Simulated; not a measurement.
# EuFe4As12 (Im-3): from the listed cell to zero pressure, part 3 of 4

Where does the pressure of EuFe4As12 (Im-3) vanish?

DFT r²SCAN, scalar-relativistic, plane waves, PAW. Earlier steps stand in the parts before.

## Step 4: Volume adjusted, run 3

The input, input.yaml:

```yaml
crystal:
  lattice:
    - [-4.1575507534, 4.1575507534, 4.1575507534]
    - [4.1575507534, -4.1575507534, 4.1575507534]
    - [4.1575507534, 4.1575507534, -4.1575507534]
  atoms:
    - { symbol: Eu, position: [0.0, 0.0, 0.0], spin: 7.46 }
    - { symbol: Fe, position: [0.5, 0.0, 0.0], spin: -0.69 }
    - { symbol: Fe, position: [0.0, 0.5, 0.0], spin: -0.69 }
    - { symbol: Fe, position: [0.0, 0.0, 0.5], spin: -0.69 }
    - { symbol: Fe, position: [0.5, 0.5, 0.5], spin: -0.69 }
    - { symbol: As, position: [0.5014972809, 0.6554072813, 0.8460899996] }
    - { symbol: As, position: [0.4985027191, 0.3445927187, 0.1539100004] }
    - { symbol: As, position: [0.8093172817, 0.6554072813, 0.1539100004] }
    - { symbol: As, position: [0.1906827183, 0.3445927187, 0.8460899996] }
    - { symbol: As, position: [0.8460899996, 0.1906827183, 0.3445927187] }
    - { symbol: As, position: [0.1539100004, 0.8093172817, 0.6554072813] }
    - { symbol: As, position: [0.1539100004, 0.4985027191, 0.3445927187] }
    - { symbol: As, position: [0.8460899996, 0.5014972809, 0.6554072813] }
    - { symbol: As, position: [0.6554072813, 0.1539100004, 0.8093172817] }
    - { symbol: As, position: [0.3445927187, 0.8460899996, 0.1906827183] }
    - { symbol: As, position: [0.3445927187, 0.1539100004, 0.4985027191] }
    - { symbol: As, position: [0.6554072813, 0.8460899996, 0.5014972809] }
basis:
  ecutwfc: 500
  ecutrho_ratio: 4
kpoints:
  mp_grid: { grid: [6, 6, 6] }
hamiltonian:
  xc: r2scan
scf:
  occupations: { method: gaussian, width: 0.05 }
output:
  forces: true
  stress: true
  eigenvalues: true
  populations: true
magnetization:
  spin_polarized: true
relax:
  f_tol: 0.01
  max_steps: 40
```

Started as:

```bash
$ dft run input.yaml --threads 4 --pin off --max-ram 10240MiB --backend cpu --events-out ev --progress --plain --runs-dir out
```

What it wrote:

```text
Warning: where an SCF of this run starts from atoms to list the orders of its open shells, Eu (site 0, from 0) starts with 6.32 μB on its 4f shell and 0.68 μB on its 5d shell, in the place of the 7.46 μB that the deck gives it: its open shells can hold no more by Hund's first rule. To start from spheres of the given moment, type scf.initial_density.shell_occupations: []
Warning: output.stress: scf.convergence.dr2_threshold = 1e-7 eV (the SCF's general default) is looser than the 1.7e-9 eV advised for a printed stress (1e-10 eV for each atom of the cell: 17). What an SCF threshold leaves in a stress goes as its square root, and in the free energy as the threshold itself, and one threshold admits the most on a small cell: of the crystals measured, under no hybrid functional and no lock of the moments, on runs that ended without the residual-converged pass, on stresses that held no estimate of that error, the worst erred by over 100 MPa in a component at 1e-7 eV an atom and by under 5 at 1e-10. Every solve of this run answers to scf.convergence.dr2_threshold, and the tensor of one is reported: a single SCF on the reported geometry and on this run's grids (its basis.xc_grid and basis.ecutrho_ratio typed), with scf.convergence.dr2_threshold at 1.7e-9 eV or tighter, prints it and tightens no other solve. Else set scf.convergence.dr2_threshold to 1.7e-9 eV or tighter. The threshold is an SCF's pass mark: one that does not reach it within its budget of iterations ends unconverged, or closes short of it on a stop that the run arms, and scf.convergence.dr2_threshold's page says what that costs each kind of run
Warning: RAYON_NUM_THREADS=4 ignored (pool sized by the plan → 4); use --threads N
Eu: projections on atomic orbitals take those of the free atom [Kr 4d10] 4f7 5s2 5p6 5d0 6s2, of charge +0.00 (hamiltonian.pseudopotentials.projection_atoms); the dataset's partial waves leave at most 1.0e-3 of an orbital's norm unspanned inside its sphere
Engine: dft, aarch64-unknown-linux-gnu
Pseudopotentials: kind: paw
Pseudopotential: Eu, paw, valence charge 17, recommended cutoff 500 eV (meta_gga), Eu.paw
Pseudopotential: Fe, paw, valence charge 16, recommended cutoff 500 eV (meta_gga), Fe.paw
Pseudopotential: As, paw, valence charge 15, recommended cutoff 500 eV (meta_gga), As.paw
Functional definition: r2SCAN
  parameter k0 = 0.174
  parameter k1 = 0.065
  parameter a1 = 4.9479
  exchange = r2scan_x(k0 = k0, k1 = k1, a1 = a1)
  correlation = r2scan_c
Crystal: 17 atoms, lattice volume = 287.457 Å³
Basis set: ecut = 500 eV, 7155 PW (Γ), exchange–correlation on 216×216×216 points (64 copies of the dense FFT grid, shifted against one another)
Bands: 163, of which v1, the nominal top of the filled ones, is band 131 counted from 1 (130 counted from 0)
Symmetry: 24 space group operations
Space group: Im-3 (ITA 204), of the structure as read, at distance tolerance 6.6e-5 Å
Magnetic group: BNS 204.30 (UNI 1532), of the structure as read, at distance tolerance 6.6e-5 Å
k-points: 18 of 216
Non-local potential: Eu, projectors of the file, l = 0: 3, l = 1: 2, l = 2: 2, l = 3: 3
Non-local potential: Fe, projectors of the file, l = 0: 3, l = 1: 2, l = 2: 3, l = 3: 1
Non-local potential: As, projectors of the file, l = 0: 2, l = 1: 2, l = 2: 3, l = 3: 1
PAW form: soft (Blöchl's): semilocal exchange-correlation on the pseudo side does not see the compensation charge
PAW frozen core: Eu, regenerated for the run's functional (the file was generated under x = pbe(κ = 0.804, μ = 0.2195149727645171), c = pbe(β = 0.06672455060314922))
PAW frozen core: Fe, regenerated for the run's functional (the file was generated under x = pbe(κ = 0.804, μ = 0.2195149727645171), c = pbe(β = 0.06672455060314922))
PAW frozen core: As, regenerated for the run's functional (the file was generated under x = pbe(κ = 0.804, μ = 0.2195149727645171), c = pbe(β = 0.06672455060314922))
PAW one-centre angular grid: Eu, 2702 points (default); XC on 160 Gauss nodes
PAW one-centre angular grid: Fe, 590 points (default); XC on 160 Gauss nodes
PAW one-centre angular grid: As, 590 points (default); XC on 160 Gauss nodes
Initial density: superposition of atomic densities (chi_scale 0.1, normalization cell)
Starting moments: Σ|m| = 10.22 μB on 5 of 17 sites
Initial wavefunctions: pseudopotential atomic-orbital guess
Functional: x = r2scan, c = r2scan; τ floored in thin density (d = 2e-4 eV/Å³)
iter 1 solved again at ethr=2.24e-3 eV; its pass at ethr=3.10e-3 eV (dr2=5.86e0 eV) is discarded
SCF iter   1: F=—  HF=-85098.348750 eV  |F-HF|=—  |Δ(HF+E_count)|=         —  Δρ=2.85e-2 (↑2.85e-2 ↓2.68e-2)  dr2=6.53e0  dr2_τ=5.07e-2  dr2_m=3.66e-1  M=5.000 μB ∫|m|=10.087 μB  β_m=1.00  ethr=2.24e-3  ⟨swp⟩=3.0  Hψ=28819  notcnv=0
Mixer restart at iter 1: flushing history
preconditioner: auto → Kerker (q_TF=auto, 2.685 Å⁻¹)  [metal: Δε(μ)=0.010 eV  Ē_g=9.591 eV  σ=0.050 eV  W_gap=0.11  n_scr=86 (ndim 8)  ℏωp=22.7 eV  f_vac=0.000  D(μ)=17.48/eV (n_scr^D=176)]
spin=Collinear: Kerker preconditioning applied to the charge; magnetization (m = ρ↑ − ρ↓) channel mixes plain (no charge-response kernel on spin).
SCF iter   2: F=—  HF=-85098.576464 eV  |F-HF|=—  |Δ(HF+E_count)|=   2.28e-1  Δρ=1.86e-2 (↑1.79e-2 ↓1.86e-2)  dr2=6.05e0  dr2_τ=1.44e-2  dr2_m=1.12e-2  M=5.000 μB ∫|m|=10.233 μB  β_m=1.00  ethr=2.24e-3  ⟨swp⟩=3.0  Hψ=9984  notcnv=0  defer=899  κ⁻¹=1.0e0(r=1)
SCF iter   3: F=—  HF=-85100.179612 eV  |F-HF|=—  |Δ(HF+E_count)|=    1.60e0  Δρ=1.65e-2 (↑1.65e-2 ↓1.64e-2)  dr2=5.53e0  dr2_τ=8.74e-3  dr2_m=4.57e-3  M=5.001 μB ∫|m|=10.215 μB  β_m=1.00  ethr=2.24e-3  ⟨swp⟩=2.0  Hψ=7023  notcnv=0  defer=891  κ⁻¹=9.8e-3(r=2)
SCF iter   4: F=—  HF=-85101.886362 eV  |F-HF|=—  |Δ(HF+E_count)|=    1.71e0  Δρ=8.56e-3 (↑8.17e-3 ↓8.56e-3)  dr2=7.80e-1  dr2_τ=9.84e-3  dr2_m=1.88e-2  M=5.081 μB ∫|m|=9.988 μB  β_m=1.00  ethr=2.12e-3  ⟨swp⟩=3.2  Hψ=10991  notcnv=0  defer=891  κ⁻¹=2.3e-3(r=3)
SCF iter   5: F=—  HF=-85101.645086 eV  |F-HF|=—  |Δ(HF+E_count)|=   2.41e-1  Δρ=7.98e-3 (↑7.98e-3 ↓7.31e-3)  dr2=2.67e-1  dr2_τ=6.63e-3  dr2_m=8.08e-4  M=5.104 μB ∫|m|=9.925 μB  β_m=1.00  ethr=2.99e-4  ⟨swp⟩=3.0  Hψ=8180  notcnv=0  defer=890  κ⁻¹=1.3e-3(r=4)
SCF iter   6: F=—  HF=-85103.050897 eV  |F-HF|=—  |Δ(HF+E_count)|=         —  Δρ=4.83e-3 (↑4.83e-3 ↓4.78e-3)  dr2=1.85e-1  dr2_τ=1.49e-3  dr2_m=5.09e-4  M=5.044 μB ∫|m|=9.979 μB  β_m=1.00  ethr=1.02e-4  ⟨swp⟩=3.0  Hψ=11020  notcnv=0  defer=890
Mixer restart at iter 6: flushing history
SCF iter   7: F=—  HF=-85103.323240 eV  |F-HF|=—  |Δ(HF+E_count)|=   2.72e-1  Δρ=4.65e-3 (↑4.65e-3 ↓3.77e-3)  dr2=1.82e-1  dr2_τ=1.47e-3  dr2_m=7.50e-4  M=5.018 μB ∫|m|=10.042 μB  β_m=1.00  ethr=7.11e-5  ⟨swp⟩=2.1  Hψ=7291  notcnv=0  defer=887  κ⁻¹=1.0e0(r=1)
[... 14 lines left out ...]
SCF 1 converged in 21 iterations: F = -85103.688190 eV  dr2 = 1.25e-6
relax step   1: F+E_penalty+E_count = -85103.68819030 eV  Δ(F+E_penalty+E_count) = +0.000e0 eV  max|allowed force component| = 1.163e-2 eV/Å  Δτ_max = 0.0000 Å  (21 SCF iters, dr2 threshold 2.50e-6 eV, accepted)
Initial density: handed on by an earlier stage of this run
Starting moments: Σ|m| = 10.22 μB on 5 of 17 sites; this step starts from the density that it was given
Initial wavefunctions: those handed on with the density
[... 2 lines left out ...]
preconditioner: auto → Kerker (q_TF=auto, 2.685 Å⁻¹)  [metal: Δε(μ)=0.001 eV  Ē_g=9.503 eV  σ=0.050 eV  W_gap=0.01  n_scr=86 (ndim 8)  ℏωp=22.7 eV  f_vac=0.000  D(μ)=9.20/eV (n_scr^D=78)]
spin=Collinear: Kerker preconditioning applied to the charge; magnetization (m = ρ↑ − ρ↓) channel mixes plain (no charge-response kernel on spin).
[... 4 lines left out ...]
SCF iter   6: F=—  HF=-85103.688320 eV  |F-HF|=—  |Δ(HF+E_count)|=   2.22e-8  Δρ=4.65e-6 (↑4.64e-6 ↓4.65e-6)  dr2=3.47e-7  dr2_τ=1.65e-9  dr2_m=7.77e-9  M=5.009 μB ∫|m|=10.300 μB  β_m=1.00  ethr=3.74e-10  ⟨swp⟩=2.0  Hψ=8893  notcnv=0  defer=331  κ⁻¹=1.5e-3(r=5)
SCF iter   7: F=—  HF=-85103.688320 eV  |F-HF|=—  |Δ(HF+E_count)|=   1.11e-7  Δρ=3.17e-6 (↑3.17e-6 ↓3.11e-6)  dr2=7.04e-8  dr2_τ=1.05e-9  dr2_m=8.96e-10  M=5.009 μB ∫|m|=10.300 μB  β_m=1.00  ethr=1.33e-10  ⟨swp⟩=2.0  Hψ=7655  notcnv=0  defer=332  κ⁻¹=9.5e-4(r=6)
SCF iter   8: F=—  HF=-85103.688320 eV  |F-HF|=—  |Δ(HF+E_count)|=   4.50e-8  Δρ=3.14e-6 (↑3.14e-6 ↓1.74e-6)  dr2=3.21e-8  dr2_τ=3.59e-10  dr2_m=2.97e-9  M=5.009 μB ∫|m|=10.300 μB  β_m=1.00  ethr=2.70e-11  ⟨swp⟩=2.0  Hψ=10283  notcnv=0  defer=332  κ⁻¹=2.4e-4(r=7)
SCF iter   9: F=—  HF=-85103.688320 eV  |F-HF|=—  |Δ(HF+E_count)|=   5.98e-8  Δρ=1.72e-6 (↑1.72e-6 ↓8.03e-7)  dr2=1.21e-8  dr2_τ=1.39e-10  dr2_m=1.53e-9  M=5.009 μB ∫|m|=10.300 μB  β_m=1.00  ethr=1.23e-11  ⟨swp⟩=2.0  Hψ=10284  notcnv=0  defer=332  κ⁻¹=4.6e-5(r=8)
SCF iter  10: F=—  HF=-85103.688320 eV  |F-HF|=—  |Δ(HF+E_count)|=   2.33e-8  Δρ=9.44e-7 (↑9.44e-7 ↓6.38e-7)  dr2=5.49e-9  dr2_τ=4.01e-11  dr2_m=2.75e-10  M=5.009 μB ∫|m|=10.300 μB  β_m=1.00  ethr=4.62e-12  ⟨swp⟩=2.0  Hψ=10357  notcnv=0  defer=332  κ⁻¹=6.1e-5(r=8)
SCF iter  11: F=—  HF=-85103.688320 eV  |F-HF|=—  |Δ(HF+E_count)|=   1.02e-8  Δρ=6.46e-7 (↑6.46e-7 ↓2.65e-7)  dr2=2.49e-9  dr2_τ=6.51e-12  dr2_m=1.83e-10  M=5.009 μB ∫|m|=10.300 μB  β_m=1.00  ethr=2.10e-12  ⟨swp⟩=2.0  Hψ=10337  notcnv=0  defer=332  κ⁻¹=1.5e-5(r=8)
SCF iter  12: F=-85103.688320 eV  HF=-85103.688320 eV  |F-HF|=6.27e-8  |Δ(HF+E_count)|=   8.21e-9  Δρ=4.07e-6 (↑4.07e-6 ↓5.40e-7)  dr2=6.71e-8  dr2_τ=6.24e-11  dr2_m=9.56e-9  M=5.009 μB ∫|m|=10.300 μB  ethr=1.00e-12  ⟨swp⟩=5.3  Hψ=21686  notcnv=0
SCF 2 converged in 12 iterations: F = -85103.688320 eV  dr2 = 6.71e-8
relax step   2: F+E_penalty+E_count = -85103.68831963 eV  Δ(F+E_penalty+E_count) = -1.293e-4 eV  max|allowed force component| = 1.446e-3 eV/Å  Δτ_max = 0.0015 Å  (12 SCF iters, accepted)
iter 1 solved again at ethr=1.00e-12 eV; its pass at ethr=3.10e-3 eV (dr2=9.54e-10 eV) is discarded
SCF iter   1: F=—  HF=-85103.688320 eV  |F-HF|=—  |Δ(HF+E_count)|=         —  Δρ=3.95e-7 (↑3.95e-7 ↓2.45e-7)  dr2=1.06e-9  dr2_τ=5.42e-12  dr2_m=4.39e-11  M=5.009 μB ∫|m|=10.300 μB  β_m=1.00  ethr=1.00e-12  ⟨swp⟩=2.0  Hψ=21084  notcnv=0
preconditioner: auto → Kerker (q_TF=auto, 2.685 Å⁻¹)  [metal: Δε(μ)=0.000 eV  Ē_g=9.503 eV  σ=0.050 eV  W_gap=0.01  n_scr=86 (ndim 8)  ℏωp=22.7 eV  f_vac=0.000  D(μ)=9.20/eV (n_scr^D=78)]
spin=Collinear: Kerker preconditioning applied to the charge; magnetization (m = ρ↑ − ρ↓) channel mixes plain (no charge-response kernel on spin).
SCF iter   2: F=-85103.688320 eV  HF=-85103.688320 eV  |F-HF|=5.03e-8  |Δ(HF+E_count)|=   3.36e-9  Δρ=3.56e-6 (↑3.56e-6 ↓4.70e-7)  dr2=5.34e-8  dr2_τ=5.92e-11  dr2_m=7.08e-9  M=5.009 μB ∫|m|=10.300 μB  ethr=1.00e-12  ⟨swp⟩=1.0  Hψ=12886  notcnv=0
SCF 3 converged in 2 iterations: F = -85103.688320 eV  dr2 = 5.34e-8
SCF converged after 2 iterations
Stability not checked: this state was not tested for a lower state beside it, because the mixer in use, unlike msr1, does not test its closes by its own steps (another_mixer; see scf.mixing.algorithm and scf.lower_state_search)
Magnetization: 5.0093 μB (133.0046 up, 127.9954 down)
Absolute magnetization: 10.3041 μB (∫|ρ↑−ρ↓|, with the PAW one-centre terms)
Spin contamination: 2.0220 ħ² per cell (⟨S²⟩ above its minimum at these occupations)
Per-site moments (μB) at R_I (Å): [(6.766290602663204, 1.2950540525750707), (-0.6009343613649475, 0.9742728186705857), (-0.6009343613649483, 0.9742728186705857), (-0.6009343613649477, 0.9742728186705859), (-0.6009343613649476, 0.9742728186705857), (0.019301806598119368, 0.9742728186705859), (0.01930180659811895, 0.9742728186705861), (0.019301806598118754, 0.9742728186705859), (0.019301806598119163, 0.9742728186705857), (0.01930180659811904, 0.9742728186705859), (0.019301806598118868, 0.9742728186705859), (0.019301806598119083, 0.9742728186705859), (0.019301806598119312, 0.9742728186705859), (0.01930180659811877, 0.9742728186705859), (0.01930180659811948, 0.9742728186705857), (0.019301806598118792, 0.9742728186705859), (0.019301806598118736, 0.9742728186705857)]
Free energy (F): -85103.688320 eV
Harris-Foulkes:  -85103.688320 eV  (|F-HF|=5.03e-8)
Internal energy: -85103.676820 eV  (E = F + TS)
E sigma→0 (E₀):  -85103.682570 eV
Entropy (-TS):   -0.011499 eV (-0.676 meV/atom)
Fermi energy:    13.796498 eV
--- Per-component energies (eV) ---
  E_band       = -3448.501682
  E_kinetic    = 3026.165532
  E_local      = -29572.872358  (includes V_loc(G=0)·N_el)
  E_nonlocal   = -6703.624423
  E_hartree    = 15234.818988
  E_xc         = -1529.561408
  E_vxc        = -1933.659670  (∫ρ·V_xc dr)
  E_paw        = -34084.383487  (= ΣΔE_a)
  E_vpaw       = 1150.065200  (= ΣTr[D̂ρ^β])
  E_aug_tail   = 0.000918  (compensation charges beyond the density's cutoff)
  E_vtau       = 115.779318  (kinetic-family band-sum trace: ∫τ·v_τ [+ j·A + Jᵃ·Aᵃ] dr)
  E_ewald      = -31455.854533
  E_core_change = -18.366049  (= ΣΔE_core)
  E_smearing   = -0.011499  (= −TS)
  E_closure    = 0.000000  (closes the sum)
  Σ components = -85103.688320   (vs F -85103.688320, Δ=0.00e0)
--- Forces (eV/Å), atoms counted from 1 ---
  atom   1  Eu     0.00000000    -0.00000000     0.00000000
  atom   2  Fe     0.00000000    -0.00000000     0.00000000
  atom   3  Fe     0.00000000    -0.00000000     0.00000000
  atom   4  Fe     0.00000000    -0.00000000     0.00000000
  atom   5  Fe     0.00000000    -0.00000000    -0.00000000
  atom   6  As     0.00000000     0.00107465     0.00144596
  atom   7  As    -0.00000000    -0.00107465    -0.00144596
  atom   8  As    -0.00000000    -0.00107465     0.00144596
  atom   9  As     0.00000000     0.00107465    -0.00144596
  atom  10  As    -0.00144596     0.00000000     0.00107465
  atom  11  As     0.00144596    -0.00000000    -0.00107465
  atom  12  As    -0.00144596    -0.00000000    -0.00107465
  atom  13  As     0.00144596     0.00000000     0.00107465
  atom  14  As    -0.00107465     0.00144596    -0.00000000
  atom  15  As     0.00107465    -0.00144596     0.00000000
  atom  16  As    -0.00107465    -0.00144596     0.00000000
  atom  17  As     0.00107465     0.00144596    -0.00000000
  max |Σ_I F_I| component: 1.73e-18 eV/Å
--- Stress (GPa, compression-positive) ---
       -0.479427      -0.000000       0.000000
       -0.000000      -0.479427       0.000000
        0.000000       0.000000      -0.479427
  P = ⅓ Tr σ = -0.4794 GPa (-4.794 kbar)
--- Band table (eV; the first three rows and the last of 36) ---
  k-point 0 ↑: bands = ["-75.4690", "-75.4689", "-75.4689", "-75.4689", "-40.2517", "-40.2517", "-40.2517", "-40.2511", "-40.2511", "-40.2511", "-40.2505", "-40.2505", "-40.1567", "-40.1567", "-40.1567", "-40.1561", "-29.0418", "-22.6493", "-22.6493", "-22.6441", "-22.6121", "-22.6121", "-22.6066", "-22.6041", "-22.6041", "-22.6041", "-22.5947", "-22.5947", "-22.5947", "-22.5811", "-22.5811", "-22.5811", "-22.5771", "-22.5771", "-22.5771", "-22.5557", "-22.5557", "-22.5557", "-22.5323", "-22.5323", "-22.5323", "-22.5304", "-22.5304", "-22.5304", "-22.5274", "-22.5274", "-22.5274", "-22.5158", "-22.5158", "-22.5158", "-22.5147", "-22.5147", "-22.5143", "-22.5143", "-22.5143", "-22.5112", "-22.5031", "-22.5031", "-22.5015", "-22.5015", "-22.5015", "-22.4994", "-22.4911", "-22.4911", "-22.4911", "-22.4900", "-22.4838", "-22.4838", "-22.4785", "-22.4785", "-22.4785", "-22.4737", "-22.4737", "-22.4737", "-22.4660", "-22.4660", "-22.4660", "-7.2492", "-7.2492", "-7.2492", "-1.2253", "1.1228", "1.1228", "2.2331", "2.2331", "2.2331", "2.6724", "2.6724", "2.6724", "3.6495", "3.6495", "3.6495", "7.5185", "8.0063", "8.0063", "9.5624", "9.5624", "9.5624", "9.6422", "9.6422", "9.6422", "9.7215", "10.8607", "10.8607", "10.8607", "11.0777", "11.0777", "11.2400", "11.2400", "11.2400", "11.9709", "11.9709", "11.9709", "12.4837", "12.4837", "12.4837", "12.6365", "12.6365", "12.6365", "12.7042", "12.7042", "12.9816", "12.9816", "12.9816", "13.1087", "13.1696", "13.1696", "13.1696", "13.2060", "13.2060", "13.2060", "13.5256", "13.5256", "14.4848", "14.6169", "15.1338", "15.1338", "15.2105", "15.2105", "15.2105", "15.6084", "15.6084", "15.6084", "16.2845", "16.2845", "16.2845", "17.7756", "17.7756", "17.7756", "18.0598", "18.0598", "18.0598", "18.4704", "18.4704", "19.3177", "19.3177", "19.3177", "19.4235", "20.5295", "20.5295", "20.5295", "20.7785", "20.7785"]
[... 3 lines left out ...]
--- Relaxed structure (2 steps of the walk, 2 accepted, 0 SCFs on fresh bases) ---
  F+E_penalty+E_count = -85103.68831963 eV   max|allowed force component| = 1.446e-3 eV/Å
  atoms:
    - { symbol: Eu, position: [9.20396678203066e-21, 7.669972318358876e-21, 7.669972318358873e-21] }
    - { symbol: Fe, position: [0.5, 0.0, 0.0] }
    - { symbol: Fe, position: [0.0, 0.5, 0.0] }
    - { symbol: Fe, position: [0.0, 0.0, 0.5] }
    - { symbol: Fe, position: [0.5, 0.5, 0.5] }
    - { symbol: As, position: [0.50124778280773, 0.655278465758484, 0.8459693170492459] }
    - { symbol: As, position: [0.49875221719227014, 0.3447215342415161, 0.15403068295075406] }
    - { symbol: As, position: [0.809309148709238, 0.6552784657584839, 0.15403068295075406] }
    - { symbol: As, position: [0.190690851290762, 0.3447215342415161, 0.8459693170492459] }
    - { symbol: As, position: [0.8459693170492459, 0.190690851290762, 0.3447215342415161] }
    - { symbol: As, position: [0.15403068295075406, 0.809309148709238, 0.6552784657584839] }
    - { symbol: As, position: [0.15403068295075406, 0.49875221719227014, 0.3447215342415161] }
    - { symbol: As, position: [0.8459693170492459, 0.5012477828077299, 0.6552784657584839] }
    - { symbol: As, position: [0.6552784657584839, 0.15403068295075406, 0.809309148709238] }
    - { symbol: As, position: [0.3447215342415162, 0.845969317049246, 0.190690851290762] }
    - { symbol: As, position: [0.3447215342415161, 0.15403068295075406, 0.49875221719227014] }
    - { symbol: As, position: [0.6552784657584838, 0.8459693170492458, 0.5012477828077299] }
--- Löwdin populations: 17 sites ---
  site symbol       q [e]    m [muB]
     0     Eu     17.1373     7.0195
     1     Fe     15.6660    -0.6260
     2     Fe     15.6660    -0.6260
     3     Fe     15.6660    -0.6260
     4     Fe     15.6660    -0.6260
     5     As     15.0086     0.0374
     6     As     15.0086     0.0374
     7     As     15.0086     0.0374
     8     As     15.0086     0.0374
     9     As     15.0086     0.0374
    10     As     15.0086     0.0374
    11     As     15.0086     0.0374
    12     As     15.0086     0.0374
    13     As     15.0086     0.0374
    14     As     15.0086     0.0374
    15     As     15.0086     0.0374
    16     As     15.0086     0.0374
  spilling = 0.004196 (of n_electrons = 261.000000)
```

It took 5.2 min on 4 threads of Arm Neoverse V1, shared host; peak memory 3.8 GiB.

Step by step:

```
step  energy from step 1 (meV/atom)  largest force component (eV/Å)
   1                            0.0                           0.012
   2                            0.0                           0.001
```

Step 1 is the start.

Read off: volume 16.909 Å³/atom, pressure -0.48 GPa, metallic, moments in the atoms' spheres Eu 6.77; Fe -0.60 μB.

(Part 3 of 4 ends here.)
